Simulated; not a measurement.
# ZrF+ (quintet): inputs that go wrong

2 inputs are run for ZrF+ (quintet) as typed; the log has to tell whether the result can be used and what must change.

Method: the settings change from run to run; program: unnamed code, Gaussian basis.

17 further runs of the same task are left out: 8 for a known fault of the program, 3 that didn't finish, 6 set aside as unsound or not needed. Runs told in other sessions of the task aren't counted.

**1. The system**

The geometry is a PBE0/def2-TZVP stationary point (not a proven minimum) of the parent state, kept for this charge and spin. No spin-orbit coupling is included. Elements past krypton take def2 core potentials.

2 atoms, charge 1, spin multiplicity 5.

Atoms are counted from 1 here; the program's logs count them from 0.

Bond lengths: Zr1–F2 1.817 Å.

**2. Input 1**

in.yaml

```yaml
crystal:
  periodic: [false, false, false]
  atoms:
    - {symbol: Zr, position_ang: [0.000000, 0.000000, 0.000000]}
    - {symbol: F, position_ang: [0.000000, 0.000000, 1.817200]}
basis:
  gaussian: {orbitals: def2-mTZVP}
total_charge: 1
magnetization: {spin_polarized: false, initial_magnetization: 4}
correlation: {active_space: {window: {electrons: 6, orbitals: 6}, states: [{multiplicity: 5, weights: [1, 1]}], root: 5}}
```

On the command line:

```
> dft run in.yaml --threads 1 --pin off --events-out ev --progress --plain --max-ram 2393MiB
```

The program printed:

```text
Error: the active space averages no state 5, counted from zero
```


What is wrong: The run was refused. The root asked for lies beyond the states averaged. To mend it, average more states or name a lower root.

**3. Input 2**

in.yaml

```yaml
crystal:
  periodic: [false, false, false]
  atoms:
    - {symbol: Zr, position_ang: [0.000000, 0.000000, 0.000000]}
    - {symbol: F, position_ang: [0.000000, 0.000000, 1.817200]}
basis:
  gaussian: {orbitals: def2-SVP}
total_charge: 1
magnetization: {spin_polarized: false, initial_magnetization: 4}
correlation: {method: fic_mrcisd_q, electrons: outside_noble_gas, active_space: {window: {electrons: 6, orbitals: 6}, places: [1, 2]}}
```

The command is unchanged.

The program printed:

```text
Error: invalid value for `correlation.active_space`: name one of window, places and ras
```

Run time: 0.03 s. 

**Diagnosis.** The run was refused. The active space is defined twice. Cure: keep one definition.

**4. Summary**

| input | level | ended | cause | time |
| --- | --- | --- | --- | --- |
| 1 | CASSCF(6,6)/def2-mTZVP | refused | the root asked for lies beyond the states averaged | 0.03 s |
| 2 | MRCISD+Q(6,6)/def2-SVP | refused | the active space is defined twice | 0.03 s |

2 refused.

Hardware used for the timed runs behind this: one thread of Arm Neoverse V1. The hosts were shared with other jobs. The program was a development build.
